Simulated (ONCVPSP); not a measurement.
# An ONCV potential for Lu, from input to tests

Task: generate the file, and judge it by its errors in other configurations, its logarithmic derivatives, its ghosts and its cutoff.

Method: ONCVPSP 4.0.1.1 (patched build), LDA (Perdew-Wang 92), scalar-relativistic.

**1. Settings**

The settings as typed:

| Property | Result |
| --- | --- |
| element | lutetium (Lu, Z = 71) |
| type | optimised norm-conserving Vanderbilt (ONCV) |
| frozen core | [Kr] 4d10 |
| valence charge | 25 |
| reference configuration | 4f14 5s2 5p6 5d2 6s1 |
| partial waves | 5s+6s: rc 2.25 bohr, ncon 5, nbas 9, qcut 5.4 1/bohr, 2 projectors; 5p: rc 1.95 bohr, ncon 5, nbas 9, qcut 9 1/bohr, 2 projectors, debl 0.7 Ha; 5d: rc 2.10 bohr, ncon 4, nbas 7, qcut 4.3 1/bohr, 2 projectors, debl 1.4 Ha; 4f: rc 0.70 bohr, ncon 4, nbas 9, qcut 20.5 1/bohr, 2 projectors, debl 3.5 Ha |
| local potential | polynomial inside 0.60 bohr (lpopt 3, dvloc0 2 Ha) |
| core correction | Teter function fitted to the true core (icmod 2), fcfact 0.35 |

**2. Generation**

File Lu.dat:

```
# ATOM AND REFERENCE CONFIGURATION
# atsym  z   nc   nv     iexc    psfile
  Lu 71.00    9    5  -001012      upf
#
#   n    l    f
    1    0    2.00
    2    0    2.00
    2    1    6.00
    3    0    2.00
    3    1    6.00
    3    2   10.00
    4    0    2.00
    4    1    6.00
    4    2   10.00
    4    3   14.00
    5    0    2.00
    5    1    6.00
    5    2    2.00
    6    0    1.00
#
# PSEUDOPOTENTIAL AND OPTIMIZATION
# lmax
    3
#
#   l,   rc,      ep,       ncon, nbas, qcut
    0    2.25    0.00    5    9    5.40
    1    1.95    0.00    5    9    9.00
    2    2.10    0.00    4    7    4.30
    3    0.70    0.00    4    9   20.50
#
# LOCAL POTENTIAL
# lloc, lpopt,  rc(5),   dvloc0
    4    3    0.60    2.00
#
# VANDERBILT-KLEINMAN-BYLANDER PROJECTORs
# l, nproj, debl
    0    2    3.40
    1    2    0.70
    2    2    1.40
    3    2    3.50
#
# MODEL CORE CHARGE
# icmod, fcfact, rcfact
    2    0.35    0.80
#
# LOG DERIVATIVE ANALYSIS
# epsh1, epsh2, depsh
   -4.00    5.00    0.02
#
# OUTPUT GRID
# rlmax, drl
    6.00    0.01
#
# TEST CONFIGURATIONS
# ncnf
    4
# nvcnf
#   n    l    f
    5
    4    3   14.00
    5    0    2.00
    5    1    6.00
    5    2    1.00
    6    0    2.00
#
    5
    4    3   14.00
    5    0    2.00
    5    1    6.00
    5    2    1.00
    6    0    1.00
#
    5
    4    3   14.00
    5    0    2.00
    5    1    6.00
    5    2    1.00
    6    0    0.00
#
    6
    4    3   14.00
    5    0    2.00
    5    1    6.00
    5    2    1.00
    6    0    1.00
    6    1    1.00
#
```

The run is started by

```
oncvpsp.x < Lu.dat > Lu.out
```

What the program wrote to Lu.out (without the consistency checks and plot data):

```text
ONCVPSP  (Optimized Norm-Conservinng Vanderbilt PSeudopotential)
scalar-relativistic version 4.0.1.1, modified

#   n    l    f        energy (Ha)
    1    0    2.00    -2.3222109E+03
    2    0    2.00    -3.9530685E+02
    2    1    6.00    -3.4788966E+02
    3    0    2.00    -8.9537774E+01
    3    1    6.00    -7.5310944E+01
    3    2   10.00    -5.8202752E+01
    4    0    2.00    -1.7772014E+01
    4    1    6.00    -1.3101332E+01
    4    2   10.00    -7.0094727E+00
    4    3   14.00    -3.2441983E-01
    5    0    2.00    -2.2110258E+00
    5    1    6.00    -1.1331062E+00
    5    2    2.00    -5.4497040E-02
    6    0    1.00    -1.6836982E-01

Reference configufation results
  iterations    32
  all-electron total energy (Ha)   -1.45544122D+04

Begin loop to  construct optimized pseudo wave functions
and semi-local pseudopoentials for all angular momenta

Calculating optimized projector #   1

 for l=   0

    Fraction of norm inside rc  0.986100
    Optimizing pswf for qcut=   5.39 a_B^-1,  ecut=  14.53 Ha
    Residual kinetic energy error=  1.90D-05 Ha

    Energy error per electron        Cutoff
         Ha          eV             Ha
         0.01000     0.27211        4.03
         0.00100     0.02721        9.94
         0.00010     0.00272       12.70
         0.00001     0.00027       23.58

Calculating optimized projector #   2

 for l=   0

    Fraction of norm inside rc  0.110874
    Optimizing pswf for qcut=   5.39 a_B^-1,  ecut=  14.53 Ha
    Residual kinetic energy error=  2.31D-05 Ha

    Energy error per electron        Cutoff
         Ha          eV             Ha
         0.01000     0.27211        3.20
         0.00100     0.02721        9.16
         0.00010     0.00272       12.74
         0.00001     0.00027       20.16

WARNING wellstate: negative energy specified for n= 6 l=  1
WARNING scattering state with energy  0.25000000
WARNING will be used for the first projector

   Wellstate for l =  1  n =  6
     eigenvalue =   0.2500
     asymptotic potential =   0.7500
     half-point radius =  3.9576

Calculating optimized projector #   1

 for l=   1

    Fraction of norm inside rc  0.865693
    Optimizing pswf for qcut=   8.99 a_B^-1,  ecut=  40.42 Ha
    Residual kinetic energy error=  4.78D-08 Ha

    Energy error per electron        Cutoff
         Ha          eV             Ha
         0.01000     0.27211       17.12
         0.00100     0.02721       24.19
         0.00010     0.00272       29.25
         0.00001     0.00027       33.23

Calculating optimized projector #   2

 for l=   1

    Fraction of norm inside rc  0.095691
    Optimizing pswf for qcut=   8.99 a_B^-1,  ecut=  40.42 Ha
    Residual kinetic energy error=  2.05D-08 Ha

    Energy error per electron        Cutoff
         Ha          eV             Ha
         0.01000     0.27211       10.66
         0.00100     0.02721       21.50
         0.00010     0.00272       27.57
         0.00001     0.00027       32.16

   Wellstate for l =  2  n =  7
     eigenvalue =   1.3455
     asymptotic potential =   1.8455
     half-point radius =  5.1381

Calculating optimized projector #   1

 for l=   2

    Fraction of norm inside rc  0.320094
    Optimizing pswf for qcut=   4.31 a_B^-1,  ecut=   9.28 Ha
    Residual kinetic energy error=  1.50D-03 Ha

    Energy error per electron        Cutoff
         Ha          eV             Ha
         0.01000     0.27211        6.90
         0.00100     0.02721        9.89
         0.00010     0.00272       31.31
         0.00001     0.00027       38.66

Calculating optimized projector #   2

 for l=   2

    Fraction of norm inside rc  0.116620
    Optimizing pswf for qcut=   4.31 a_B^-1,  ecut=   9.28 Ha
    Residual kinetic energy error=  4.31D-03 Ha

    Energy error per electron        Cutoff
         Ha          eV             Ha
         0.01000     0.27211        8.28
         0.00100     0.02721       11.04
         0.00010     0.00272       19.94
         0.00001     0.00027       35.29

   Wellstate for l =  3  n =  6
     eigenvalue =   3.1756
     asymptotic potential =   3.6756
     half-point radius =  2.8569

Calculating optimized projector #   1

 for l=   3

    Fraction of norm inside rc  0.588001
    Optimizing pswf for qcut=  20.47 a_B^-1,  ecut= 209.55 Ha
    Residual kinetic energy error=  1.10D-03 Ha

    Energy error per electron        Cutoff
         Ha          eV             Ha
         0.01000     0.27211      184.18
         0.00100     0.02721      213.24
         0.00010     0.00272      673.29
         0.00001     0.00027      960.00

Calculating optimized projector #   2

 for l=   3

    Fraction of norm inside rc  0.036707
    Optimizing pswf for qcut=  20.47 a_B^-1,  ecut= 209.55 Ha
    Residual kinetic energy error=  2.11D-04 Ha

    Energy error per electron        Cutoff
         Ha          eV             Ha
         0.01000     0.27211      161.96
         0.00100     0.02721      191.95
         0.00010     0.00272      221.79
         0.00001     0.00027      426.66

Construct Vanderbilt / Kleinmman-Bylander projectors

B matrix Hermiticity error, ll=   0
   1   2    2.0426E-04

  Orthonormal projector coefficients  2.8145E+01  1.3327E+00

B matrix Hermiticity error, ll=   1
   1   2    1.6179E-04

  Orthonormal projector coefficients  2.0099E+01  1.2432E+00

B matrix Hermiticity error, ll=   2
   1   2   -7.5739E-05

  Orthonormal projector coefficients  2.1661E+01  3.3882E+00

B matrix Hermiticity error, ll=   3
   1   2   -9.0425E-04

  Orthonormal projector coefficients -3.7957E+01 -1.1724E+01

Model core correction analysis
  based on d2Exc/dn_idn_j

d2excae - all-electron derivatives

   -2.074453D-02   -1.157323D-02   -8.575381D-03   -2.183299D-03
   -1.023162D-03
   -1.157310D-02   -2.409597D-02   -2.121408D-02   -6.170966D-03
   -1.689203D-03
   -8.575275D-03   -2.121406D-02   -2.161644D-02   -9.183633D-03
   -3.309131D-03
   -2.183247D-03   -6.170973D-03   -9.183530D-03   -1.639710D-02
   -1.793749D-02
   -1.023077D-03   -1.689153D-03   -3.308738D-03   -1.793143D-02
   -2.521659D-02

d2excps - pseudofunction derivatives with no core correction

   -4.138593D-02   -2.066917D-02   -1.085508D-02   -2.297442D-03
   -1.650328D-03
   -2.066924D-02   -2.332019D-02   -2.053597D-02   -5.965680D-03
   -1.744426D-03
   -1.085500D-02   -2.053584D-02   -2.316005D-02   -9.575530D-03
   -3.261167D-03
   -2.297395D-03   -5.965662D-03   -9.575444D-03   -1.654342D-02
   -1.793002D-02
   -1.650259D-03   -1.744384D-03   -3.260774D-03   -1.792396D-02
   -2.522307D-02

rms 2nd derivative error    4.927793E-03

amplitude prefactor, scale prefactor
    6.4675    1.2679

d2excps - pseudofunction derivatives with core correction

   -2.784860D-02   -1.534814D-02   -9.169573D-03   -2.143104D-03
   -1.264107D-03
   -1.534809D-02   -1.977284D-02   -1.898063D-02   -5.795845D-03
   -1.509159D-03
   -9.169461D-03   -1.898048D-02   -2.216828D-02   -9.454418D-03
   -3.173537D-03
   -2.143052D-03   -5.795820D-03   -9.454327D-03   -1.652671D-02
   -1.792106D-02
   -1.264024D-03   -1.509099D-03   -3.173142D-03   -1.791500D-02
   -2.520650D-02

rms 2nd derivative error    2.091049E-03

Pseudoatom total energy -275.512014

Diagnostic tests using Vanderbilt-Kleinman-Bylander pseudopotentials
  1 or more projectors used as specified by nproj input data

   l    rcore       rmatch      e in        delta e   norm test  slope test

   0   2.2533715   2.3217888  -2.2110258   0.0000014   1.0001846   1.0001683
   0   2.2533715   2.3217888  -0.1683698   0.0000007   1.0000192   1.0000149

   1   1.9520065   2.0112737  -1.1331062   0.0000018   1.0001272   1.0001361
   1   1.9520065   2.0112737   0.2500000   0.0000139   1.0002560   1.0002560

   2   2.1098667   2.1739268  -0.0544970   0.0000014   1.0000306   1.0000301
   2   2.1098667   2.1739268   1.3455030   0.0000025   1.0002377   1.0002377

   3   0.7018213   0.7231301  -0.3244198   0.0002959   1.0004833   1.0002659
   3   0.7018213   0.7231301   3.1755802  -0.0001361   1.0010775   1.0010775

 Testing for bound ghosts
   n   l    E NL Schr. Eq   E Basis Diag.   E Cutoff

       0                      -16.237242     69.32  WARNING - GHOST(-)
   1   0       -2.211024       -2.210973     69.32
   2   0       -0.168369       -0.151938     69.32

       1                       -5.297069    103.97  WARNING - GHOST(-)
   2   1       -1.133104       -1.133086    103.97

   3   2       -0.054496       -0.039190     57.75

   4   3       -0.324124       -0.283588   1001.03

 Testing for highly-localized positive-energy ghosts
       l    <radius>/rc     E Basis Diag.   E Cutoff

       2        0.368227       15.219530     57.75  WARNING - GHOST(+)

Test configuration 0

   n   l     f        eae           eps        diff
   1   0  2.0000-2322.21092512
   2   0  2.0000 -395.30684957
   2   1  6.0000 -347.88965831
   3   0  2.0000  -89.53777367
   3   1  6.0000  -75.31094378
   3   2 10.0000  -58.20275221
   4   0  2.0000  -17.77201444
   4   1  6.0000  -13.10133153
   4   2 10.0000   -7.00947270
   4   3 14.0000   -0.32441983   -0.32412389    2.96D-04
   5   0  2.0000   -2.21102578   -2.21102442    1.35D-06
   5   1  6.0000   -1.13310616   -1.13310432    1.84D-06
   5   2  2.0000   -0.05449704   -0.05449568    1.36D-06
   6   0  1.0000   -0.16836982   -0.16836911    7.12D-07

    Total energies and differences
      AE_ref= -1.45544122D+04  AE_tst= -1.45544122D+04  dif=  0.00D+00
      PS_ref= -2.75512014D+02  PS_tst= -2.75512014D+02  dif= -1.14D-13
      PSP excitation error=  1.14D-13

Test configuration 1

   n   l     f        eae           eps        diff
   1   0  2.0000-2322.24401022
   2   0  2.0000 -395.34228848
   2   1  6.0000 -347.92501309
   3   0  2.0000  -89.57247164
   3   1  6.0000  -75.34564769
   3   2 10.0000  -58.23769575
   4   0  2.0000  -17.80721084
   4   1  6.0000  -13.13671423
   4   2 10.0000   -7.04521596
   4   3 14.0000   -0.36053176   -0.35760550    2.93D-03
   5   0  2.0000   -2.24892546   -2.24768628    1.24D-03
   5   1  6.0000   -1.16815000   -1.16844549   -2.95D-04
   5   2  1.0000   -0.07043607   -0.07063832   -2.02D-04
   6   0  2.0000   -0.17645374   -0.17636722    8.65D-05

    Total energies and differences
      AE_ref= -1.45544122D+04  AE_tst= -1.45545224D+04  dif= -1.10D-01
      PS_ref= -2.75512014D+02  PS_tst= -2.75622228D+02  dif= -1.10D-01
      PSP excitation error=  1.57D-05

Test configuration 2

   n   l     f        eae           eps        diff
   1   0  2.0000-2322.49614261
   2   0  2.0000 -395.59307610
   2   1  6.0000 -348.17588186
   3   0  2.0000  -89.82281285
   3   1  6.0000  -75.59599748
   3   2 10.0000  -58.48803200
   4   0  2.0000  -18.05772098
   4   1  6.0000  -13.38727143
   4   2 10.0000   -7.29579074
   4   3 14.0000   -0.61103807   -0.60933449    1.70D-03
   5   0  2.0000   -2.49978244   -2.49876847    1.01D-03
   5   1  6.0000   -1.41861509   -1.41877057   -1.55D-04
   5   2  1.0000   -0.29946082   -0.29961383   -1.53D-04
   6   0  1.0000   -0.38539707   -0.38531918    7.79D-05

    Total energies and differences
      AE_ref= -1.45544122D+04  AE_tst= -1.45542440D+04  dif=  1.68D-01
      PS_ref= -2.75512014D+02  PS_tst= -2.75343853D+02  dif=  1.68D-01
      PSP excitation error=  2.34D-05

Test configuration 3

psatom: WARNING lschvkbb convergence error n,l,iter=   3   2   4
ea(ii),et,emin,emax -5.984804E-02 -6.583284E-02 -6.583284E-02 -6.583284E-02
run_config: WARNING for fully non-local PS atom, stg. 1
 WARNING no output for configuration 4

Test configuration 4

   n   l     f        eae           eps        diff
   1   0  2.0000-2322.29887702
   2   0  2.0000 -395.39654526
   2   1  6.0000 -347.97927319
   3   0  2.0000  -89.62652619
   3   1  6.0000  -75.39970084
   3   2 10.0000  -58.29175206
   4   0  2.0000  -17.86145153
   4   1  6.0000  -13.19099266
   4   2 10.0000   -7.09952290
   4   3 14.0000   -0.41482982   -0.41315458    1.68D-03
   5   0  2.0000   -2.30366485   -2.30251463    1.15D-03
   5   1  6.0000   -1.22237811   -1.22244579   -6.77D-05
   5   2  1.0000   -0.11216841   -0.11228800   -1.20D-04
   6   0  1.0000   -0.20909350   -0.20901716    7.63D-05
   6   1  1.0000   -0.07549191   -0.07549109    8.21D-07

    Total energies and differences
      AE_ref= -1.45544122D+04  AE_tst= -1.45543932D+04  dif=  1.90D-02
      PS_ref= -2.75512014D+02  PS_tst= -2.75493104D+02  dif=  1.89D-02
      PSP excitation error=  7.21D-05
```

Wall time 5.3 s (1 thread of Intel Xeon 6975P-C, shared host).

The projector energies used in the p channel were -1.133, 0.250 Ha; the program set a typed value aside.

Partial waves on a coarse radial grid (AE all-electron, PS pseudo):

```tsv
r (bohr)	5s AE	5s PS	5d AE	5d PS
0.113	0.2008	0.1617	0.1431	0.0010
0.225	0.1054	0.3180	-0.0019	0.0073
0.338	-0.5254	0.4676	-0.1850	0.0230
0.450	-0.4719	0.6032	-0.2146	0.0497
0.563	-0.0159	0.7227	-0.1342	0.0885
0.675	0.4644	0.8195	-0.0114	0.1381
0.788	0.8190	0.8911	0.1164	0.1980
0.900	1.0167	0.9335	0.2295	0.2644
1.013	1.0888	0.9463	0.3241	0.3343
1.125	1.0725	0.9306	0.3984	0.4009
1.238	1.0020	0.8893	0.4557	0.4596
1.350	0.9040	0.8276	0.4977	0.5051
1.463	0.7942	0.7500	0.5280	0.5368
1.575	0.6856	0.6639	0.5483	0.5555
1.688	0.5827	0.5742	0.5610	0.5652
1.800	0.4905	0.4879	0.5676	0.5692
1.913	0.4086	0.4081	0.5695	0.5698
2.025	0.3385	0.3384	0.5677	0.5677
2.138	0.2784	0.2783	0.5631	0.5631
2.250	0.2283	0.2282	0.5564	0.5563
2.363	0.1861	0.1860	0.5479	0.5479
2.475	0.1515	0.1514	0.5384	0.5384
2.588	0.1227	0.1227	0.5279	0.5278
2.700	0.0994	0.0994	0.5168	0.5168
2.813	0.0802	0.0801	0.5051	0.5051
2.925	0.0647	0.0647	0.4933	0.4933
```

Densities times 4π (e/bohr³); a dash where the program caps the true core:

```tsv
r (bohr)	pseudo valence	true core	model core
0.113	6.018	–	204.8
0.338	136.4	353.3	139.1
0.563	68.91	118.4	62.16
0.788	26.12	18.92	16.87
1.013	13.16	2.505	2.278
1.238	7.296	0.3303	0.07286
1.463	3.917	0.04515	0.003384
1.688	2.023	0.006404	0.001263
1.913	1.053	0.0009381	0.0001102
2.138	0.576	0.0001409	8.958e-05
2.363	0.3391	2.156e-05	8.552e-06
2.588	0.2163	3.342e-06	1.191e-05
2.813	0.1482	5e-07	0
```

**3. Transferability, from the output's test configurations**

1 test gave no usable energy difference (4f14 5s2 5p6 5d1 6s0).

Energies count from the reference configuration 4f14 5s2 5p6 5d2 6s1; the error is all-electron less pseudo.

```csv
valence configuration,charge,ΔE all-electron (eV),error AE − PS (meV)
4f14 5s2 5p6 5d1 6s2,0,-2.999,+0.4
4f14 5s2 5p6 5d1 6s1,+1,4.577,+0.6
4f14 5s2 5p6 5d1 6s1 6p1,0,0.517,+2.0
```

**4. Does it scatter like the atom?**

Taken from the files of the generation run. The phase is arctan(r·R′/R) of the radial function R, unwrapped, with energies in Ha. A pole is an energy at which the radial function vanishes at the test radius. The pseudo phase is shifted by a multiple of π to meet the all-electron one at the reference energy. Levels narrower than the energy grid can be missing from the poles. The last column is the largest difference on the grid between −0.5 and +0.5 Ha.

| channel | radius (bohr) | reference (Ha) | poles AE | poles PS | window around the reference with phases within 0.05 rad (Ha) | largest difference near zero (rad) |
| --- | --- | --- | --- | --- | --- | --- |
| s | 2.28 | -0.17 | -2.12, 2.67 | -2.12, 2.59 | below 3.7 | 0.001 |
| p | 1.98 | -1.13 | -0.58 | -0.58 | the whole range | 0.000 |
| d | 2.14 | -0.05 | 1.03 | 1.03 | the whole range | 0.000 |
| f | 0.71 | -0.32 | none | none | the whole range | 0.000 |

Phases (rad) along the scan:

```tsv
E (Ha)	s AE	s PS	p AE	p PS
-3.98	1.354	1.353	1.307	1.307
-3.50	1.324	1.324	1.271	1.271
-3.02	1.271	1.271	1.216	1.216
-2.54	1.068	1.068	1.115	1.115
-2.06	-1.641	-1.641	0.860	0.860
-1.58	-1.831	-1.832	-0.233	-0.233
-1.10	-1.958	-1.958	-1.297	-1.297
-0.62	-2.176	-2.176	-1.559	-1.559
-0.14	-2.770	-2.770	-1.688	-1.688
0.34	-3.856	-3.857	-1.797	-1.797
0.82	-4.336	-4.337	-1.935	-1.935
1.30	-4.516	-4.518	-2.188	-2.188
1.78	-4.610	-4.613	-2.828	-2.828
2.26	-4.671	-4.676	-3.801	-3.802
2.74	-4.719	-4.729	-4.247	-4.248
3.22	-4.763	-4.782	-4.430	-4.430
3.70	-4.810	-4.858	-4.526	-4.527
4.18	-4.873	-5.049	-4.586	-4.587
4.66	-4.980	-6.819	-4.629	-4.630
```

**5. Convergence and ghost test**

From the same output: the cutoffs (Ha) at which the residual kinetic energy of the hardest occupied pseudo-wave falls to 1 and 0.1 mHa per electron are 213 Ha and 673 Ha.

The program's own ghost test: GHOST(-) flagged for s at -441.8 eV, p at -144.1 eV; GHOST(+) flagged for d at 414.1 eV.

Cutoff (Ha) at which the first wave of each channel reaches a given error (Ha per electron):

```tsv
error	s	p	d	f
1.0e-02	4.0	17.1	6.9	184.2
3.2e-03	7.7	21.0	8.4	196.1
1.0e-03	9.9	24.2	9.9	213.2
3.2e-04	11.3	26.9	17.4	454.7
1.0e-04	12.7	29.2	31.3	673.3
3.2e-05	14.2	31.5	35.8	735.5
1.0e-05	23.6	33.2	38.7	960.0
```

**6. Results**

| quantity | value |
| --- | --- |
| cutoffs for 1 and 0.1 mHa per electron, occupied waves | 213 Ha and 673 Ha |
| bound ghosts | s at -441.84 eV, p at -144.14 eV |
| GHOST(+) flags | d at 414 eV |
| largest test error (AE − PS) | +2.0 meV, for 4f14 5s2 5p6 5d1 6s1 6p1 (1 test unsolved) |
| largest phase difference near zero energy, channels read | 0.001 rad |
| rms error of d²Exc/dn², without and with the model core | 4.93 and 2.09 mHa |
| projector energies reset by the program | p: -1.133, 0.250 Ha |

In words: It has a bound ghost (s, p), a state that the atom doesn't have, and that rules the file out. By total energies transferability is very good where solved: the largest error is 2.0 meV on 0.5 eV, for 4f14 5s2 5p6 5d1 6s1 6p1. Atomic tests can pass in spite of a ghost, since they solve only for the levels asked. Of the tests 1 gave no usable energy difference, which is a warning in itself. The potential is very hard: the looser tolerance needs 213 Ha. The tighter tolerance needs 673 Ha, and converged work needs a cutoff nearer that. At the looser tolerance the 4f wave is the slowest; 5p needs 24 Ha. Near zero energy the phases of the channels with partial waves agree within 0.001 rad. The program also flags highly localised states, GHOST(+) (d). All of this concerns the isolated atom, not yet a solid.
